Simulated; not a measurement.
# Rb2Sb: a trial structure relaxed

Where does Rb2Sb go from the start given, Cu2Sb type (P4/nmm, No. 129)?

Method: DFT PBE, scalar-relativistic, plane waves, PAW.

**1. The system as given**

The structure is tetragonal, space group P4/nmm (No. 129). Conventional cell: a = 5.109 Å, b = 5.109 Å, c = 7.795 Å, α = 90.00°, β = 90.00°, γ = 90.00°. Around Rb (site symmetry -4m2) lie 8 Rb at 3.31 to 3.61 Å and 4 Sb at 3.46 Å. Rb (site symmetry 4mm) has 4 Rb at 3.31 Å and 5 Sb at 3.35 to 3.62 Å as nearest neighbours. Sb (site symmetry 4mm) is surrounded by 9 Rb at 3.35 to 3.62 Å.

Coordinates:

```cif
data_structure
_symmetry_space_group_name_H-M 'P 1'
_symmetry_Int_Tables_number 1
_cell_length_a 5.1086
_cell_length_b 5.1086
_cell_length_c 7.7947
_cell_angle_alpha 90.000
_cell_angle_beta 90.000
_cell_angle_gamma 90.000
_cell_volume 203.42
loop_
_atom_site_label
_atom_site_type_symbol
_atom_site_fract_x
_atom_site_fract_y
_atom_site_fract_z
_atom_site_occupancy
Rb1 Rb 0.00000 0.00000 0.00000 1
Rb2 Rb 0.50000 0.50000 0.00000 1
Rb3 Rb 0.00000 0.50000 0.27000 1
Rb4 Rb 0.50000 0.00000 0.73000 1
Sb1 Sb 0.00000 0.50000 0.70000 1
Sb2 Sb 0.50000 0.00000 0.30000 1
```

**2. Probe: one point at the start**

Contents of input.yaml:

```yaml
crystal:
  lattice:
    - [5.1085785176, 0.0, 0.0]
    - [0.0, 5.1085785176, 0.0]
    - [0.0, 0.0, 7.7946772923]
  atoms:
    - { symbol: Rb, position: [0.0, 0.0, 0.0] }
    - { symbol: Rb, position: [0.5, 0.5, 0.0] }
    - { symbol: Rb, position: [0.0, 0.5, 0.27] }
    - { symbol: Rb, position: [0.5, 0.0, 0.73] }
    - { symbol: Sb, position: [0.0, 0.5, 0.7] }
    - { symbol: Sb, position: [0.5, 0.0, 0.3] }
basis:
  ecutwfc: 420
kpoints:
  mp_grid: { grid: [4, 4, 4] }
hamiltonian:
  xc: pbe
scf:
  occupations: { method: gaussian, width: 0.1 }
  lower_state_search: "off"
output:
  forces: true
  stress: true
  eigenvalues: true
```

Launch:

```bash
> dft run input.yaml --threads 1 --pin off --max-ram 2560MiB --backend cpu --events-out ev --progress --plain --runs-dir out
```

The log of the run, shortened:

```text
[...]
SCF converged after 8 iterations
Free energy (F): -26036.711813 eV
[...]
E sigma→0 (E₀):  -26036.688969 eV
Entropy (-TS):   -0.045687 eV (-7.614 meV/atom)
Fermi energy:    6.995631 eV
[...]
--- Forces (eV/Å), atoms counted from 1 ---
  atom   1  Rb    -0.00000000     0.00000000     0.00000000
  atom   2  Rb     0.00000000     0.00000000    -0.00000000
  atom   3  Rb    -0.00000000     0.00000000     1.05418205
  atom   4  Rb     0.00000000     0.00000000    -1.05418205
  atom   5  Sb     0.00000000     0.00000000     0.02805705
  atom   6  Sb    -0.00000000     0.00000000    -0.02805705
[...]
--- Stress (GPa, compression-positive) ---
        7.574636      -0.000000       0.000000
       -0.000000       7.574636       0.000000
        0.000000       0.000000       6.982501
  P = ⅓ Tr σ = 7.3773 GPa (73.773 kbar)
--- Band table (eV; the first three rows and the last of 18) ---
[...]
```

It took 10 s on 1 thread of Intel Xeon Platinum 8488C (Sapphire Rapids), shared host; peak memory 0.49 GiB.

Read-out: pressure 7.4 GPa, largest force 1.05 eV/Å, gap on this mesh none (metal). Stress or forces are large, so a loose relaxation on a coarse mesh comes first.

[end of part 1 of 3]
